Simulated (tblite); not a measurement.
# A workflow on CH7AlClN (SMILES [CH3][AlH-]([NH3+])[Cl]), part 2 of 2

tblite 0.8.0. Earlier steps stand in the parts before.

### 5 Energy and one-electron properties at GFN1-xTB (run 4)

Contents of input.xyz:

```xyz
11

C     -0.856685     1.451363     0.113948
Al    -0.443948    -0.286563    -0.731693
N      1.241471    -0.955667     0.357060
Cl    -1.801081    -1.830814    -0.130128
H     -0.046495     2.185700     0.033869
H     -1.065198     1.327275     1.185395
H     -1.745525     1.928020    -0.317467
H      0.104383    -0.516510    -2.161421
H      2.075285    -0.395456     0.246626
H      1.059117    -1.016381     1.349781
H      1.478677    -1.890979     0.054031
```

Contents of run.py:

```python
# GFN1-xTB spin-state energies
import json
import numpy as np
from tblite.interface import Calculator
from tblite.interface import symbols_to_numbers

symbols = list(map(str, np.loadtxt("input.xyz", skiprows=2, usecols=0, dtype=str, ndmin=1)))
numbers = np.array(symbols_to_numbers(symbols))
positions = np.loadtxt("input.xyz", skiprows=2, usecols=(1, 2, 3), ndmin=2) / 0.52917721

def run(charge, uhf):
    xtb = Calculator("GFN1-xTB", numbers, positions, charge=charge, uhf=uhf)
    xtb.add("spin-polarization", 1.0)
    return xtb.singlepoint()

states = [[0, 0], [0, 2], [0, 4], [0, 6]]  # charge, unpaired electrons
runs = [run(q, n) for q, n in states]
e = np.array([x.get('energy') for x in runs])
for (q, n), x in zip(states, e):
    print(f"charge {q:+d}, {n} unpaired: E = {x:.8f} Eh, relative {(x - e[0]) * 2625.4996:.4f} kJ/mol")
out = {k: np.asarray(runs[0].get(k)).tolist() for k in ("energy", "gradient", "charges", "dipole", "orbital-energies", "orbital-occupations")}
out.update(symbols=symbols, positions=(positions * 0.529177210903).tolist(), state_energies=e.tolist(), state_charges=[x.get("charges").tolist() for x in runs])
json.dump(out, open("results.json", "w"))
```

Launch:

```sh
python run.py
```

Log:

```text
------------------------------------------------------------
  cycle        total energy    energy error   density error
------------------------------------------------------------
      1     -14.72527758950  -1.4843235E+01   3.4814527E-01
      2     -14.73931394076  -1.4036351E-02   1.9130749E-01
      3     -14.74115108239  -1.8371416E-03   2.5393984E-02
      4     -14.74157876987  -4.2768748E-04   3.4560634E-03
      5     -14.74160891372  -3.0143851E-05   1.2100030E-03
      6     -14.74161106263  -2.1489048E-06   2.6028922E-04
      7     -14.74161120869  -1.4605876E-07   8.7876921E-05
      8     -14.74161123161  -2.2925972E-08   8.4532529E-06
------------------------------------------------------------

 total:                                   0.012 sec
------------------------------------------------------------
  cycle        total energy    energy error   density error
------------------------------------------------------------
      1     -14.49281125981  -1.4610769E+01   3.2610726E-01
      2     -14.50759535085  -1.4784091E-02   1.9027676E-01
      3     -14.49776630962   9.8290412E-03   5.8980677E-02
      4     -14.51327051846  -1.5504209E-02   1.8809307E-02
      5     -14.51346489671  -1.9437825E-04   8.6188869E-03
      6     -14.51355231028  -8.7413576E-05   4.2659193E-03
      7     -14.51356011061  -7.8003223E-06   2.7051558E-03
      8     -14.51357552277  -1.5412160E-05   4.1088888E-04
      9     -14.51357613636  -6.1359476E-07   1.6175481E-04
     10     -14.51357611695   1.9412628E-08   1.0247654E-04
     11     -14.51357615521  -3.8260495E-08   3.4879107E-05
     12     -14.51357615791  -2.7038958E-09   1.4048332E-05
------------------------------------------------------------

 total:                                   0.016 sec
------------------------------------------------------------
  cycle        total energy    energy error   density error
------------------------------------------------------------
      1     -14.16267090960  -1.4280629E+01   3.4524359E-01
      2     -13.96220399222   2.0046692E-01   2.2712192E-01
      3     -14.02657753745  -6.4373545E-02   1.9230241E-01
      4     -14.14913737759  -1.2255984E-01   1.2900425E-01
      5     -14.17440804372  -2.5270666E-02   8.2936562E-02
      6     -14.18664646551  -1.2238422E-02   6.9595488E-02
      7     -14.18807308684  -1.4266213E-03   6.8097646E-02
      8     -14.21053926753  -2.2466181E-02   3.7853155E-02
      9     -14.17454109019   3.5998177E-02   6.9249273E-02
     10     -14.17208398074   2.4571095E-03   7.0338221E-02
     11     -14.13592312290   3.6160858E-02   9.1558420E-02
     12     -14.16031682275  -2.4393700E-02   7.9548818E-02
     13     -14.10515053198   5.5166291E-02   1.0659205E-01
     14     -14.08026450644   2.4886026E-02   1.1634149E-01
     15     -14.05629012238   2.3974384E-02   1.2449561E-01
     16     -14.06577705577  -9.4869334E-03   1.2106184E-01
     17     -14.07638477889  -1.0607723E-02   1.1678382E-01
     18     -14.04324556627   3.3139213E-02   1.3021396E-01
     19     -14.02647337840   1.6772188E-02   1.4043523E-01
     20     -14.03041076379  -3.9373854E-03   1.3987932E-01
     21     -14.20493582476  -1.7452506E-01   3.8555841E-02
     22     -14.21945344290  -1.4517618E-02   1.4749468E-02
     23     -14.22020650734  -7.5306445E-04   3.2725494E-03
     24     -14.07228980183   1.4791671E-01   1.2329912E-01
     25     -14.21859637948  -1.4630658E-01   1.5642311E-02
     26     -14.20696722553   1.1629154E-02   3.7762258E-02
     27     -14.21065957568  -3.6923502E-03   3.2001528E-02
     28     -14.21502911334  -4.3695377E-03   2.3101373E-02
     29     -14.21608551881  -1.0564055E-03   2.0347931E-02
     30     -14.21947244888  -3.3869301E-03   8.3216209E-03
     31     -14.22015259935  -6.8015047E-04   2.7803975E-03
     32     -14.22023628169  -8.3682343E-05   1.1544812E-03
     33     -14.22021934977   1.6931924E-05   1.7345163E-03
     34     -14.22021575441   3.5953578E-06   1.7258670E-03
     35     -14.22024085379  -2.5099385E-05   1.4645629E-04
     36     -14.22024010046   7.5332891E-07   2.9553069E-04
     37     -14.22024099879  -8.9832344E-07   6.6901183E-05
     38     -14.22024093985   5.8938010E-08   1.0194851E-04
     39     -14.22024098200  -4.2153694E-08   6.6273664E-05
     40     -14.22024100456  -2.2554090E-08   3.4411612E-05
     41     -14.22024101275  -8.1930853E-09   1.8396597E-06
------------------------------------------------------------

 total:                                   0.052 sec
------------------------------------------------------------
  cycle        total energy    energy error   density error
------------------------------------------------------------
      1     -13.73097439607  -1.3848932E+01   4.2159473E-01
      2     -12.76794325579   9.6303114E-01   5.2871778E-01
      3     -13.20495785485  -4.3701460E-01   4.0540574E-01
      4     -13.49984652871  -2.9488867E-01   2.3368726E-01
      5     -13.73463730987  -2.3479078E-01   1.5207495E-01
      6     -13.79214891468  -5.7511605E-02   1.3478716E-01
      7     -13.79503516567  -2.8862510E-03   1.3318421E-01
      8     -13.83683385890  -4.1798693E-02   1.0430391E-01
      9     -13.86350164358  -2.6667785E-02   7.4557915E-02
     10     -13.86370713988  -2.0549631E-04   6.7239955E-02
     11     -13.83679283701   2.6914303E-02   1.1457023E-01
     12     -13.73307705948   1.0371578E-01   1.7546108E-01
     13     -13.73699189908  -3.9148396E-03   1.7206835E-01
     14     -13.75632113044  -1.9329231E-02   1.6078861E-01
     15     -13.75640643203  -8.5301584E-05   1.6038487E-01
     16     -13.87080047612  -1.1439404E-01   6.1496035E-02
     17     -13.87569463132  -4.8941552E-03   5.0671765E-02
     18     -13.87608168861  -3.8705729E-04   4.9784577E-02
     19     -13.88485302245  -8.7713338E-03   3.4199675E-02
     20     -13.88477625062   7.6771833E-05   3.4330094E-02
     21     -13.88493657507  -1.6032445E-04   3.4181573E-02
     22     -13.88751976328  -2.5831882E-03   1.6401110E-02
     23     -13.88749909871   2.0664573E-05   9.8339368E-03
     24     -13.88759506735  -9.5968638E-05   8.1127647E-03
     25     -13.88754184557   5.3221778E-05   5.7938222E-03
     26     -13.88759765078  -5.5805211E-05   5.0205360E-03
     27     -13.88769921646  -1.0156568E-04   1.5147579E-03
     28     -13.88770479285  -5.5763901E-06   7.1459647E-04
     29     -13.88770623149  -1.4386347E-06   4.0321537E-04
     30     -13.88770614202   8.9464381E-08   5.7785014E-04
     31     -13.88770574645   3.9556886E-07   6.2381017E-04
     32     -13.88770598835  -2.4190058E-07   4.6731418E-04
     33     -13.88770634875  -3.6040101E-07   3.0686013E-04
     34     -13.88770661798  -2.6922572E-07   1.2023044E-04
     35     -13.88770665396  -3.5982950E-08   6.4297258E-05
     36     -13.88770666736  -1.3393624E-08   1.2839758E-05
------------------------------------------------------------

 total:                                   0.044 sec
charge +0, 0 unpaired: E = -14.74161123 Eh, relative 0.0000 kJ/mol
charge +0, 2 unpaired: E = -14.51357616 Eh, relative 598.7060 kJ/mol
charge +0, 4 unpaired: E = -14.22024101 Eh, relative 1368.8573 kJ/mol
charge +0, 6 unpaired: E = -13.88770667 Eh, relative 2241.9261 kJ/mol
```

Run time: 0.3 s. Hardware: 1 thread of Intel Xeon 6975P-C (Granite Rapids), shared host.

Atomic charges (e):

```tsv
atom	Mulliken
C1	-0.222
Al2	+0.300
N3	-0.430
Cl4	-0.300
H5	+0.034
H6	+0.040
H7	+0.048
H8	-0.142
H9	+0.221
H10	+0.225
H11	+0.227
```

### 6 Results

This closing draws on all 2 parts.

```
                                                                                quantity             value
                                                run 1, GFN1-xTB: total energy at the end      -14.74161 Eh
                                                          run 1, GFN1-xTB: dipole moment            7.19 D
                                               run 2, GFN1-xTB: largest force on an atom        0.004 eV/Å
                                             run 2, GFN1-xTB: lowest harmonic wavenumber           57 cm⁻¹
                                            run 2, GFN1-xTB: highest harmonic wavenumber         3517 cm⁻¹
                                                      run 2, GFN1-xTB: zero-point energy      207.2 kJ/mol
run 2, GFN1-xTB: ideal-gas entropy at 298.15 K and 101325 Pa (symmetry number 1 as used)  89.6 cal/(mol K)
                                                            run 3, GFN1-xTB: HOMO energy         -11.18 eV
                                                            run 3, GFN1-xTB: LUMO energy          -5.10 eV
                                                          run 3, GFN1-xTB: HOMO–LUMO gap           6.08 eV
```

**Reading.** The optimisation (run 1, GFN1-xTB) took 38 steps and changed the energy by -0.107 eV. All 27 modes (run 2, GFN1-xTB) are real, so the shape is a minimum at this level. Mulliken charges (run 3, GFN1-xTB) run from -0.43 on N3 to +0.30 on Al2. Mulliken charges (run 4, GFN1-xTB) run from -0.43 on N3 to +0.30 on Al2.
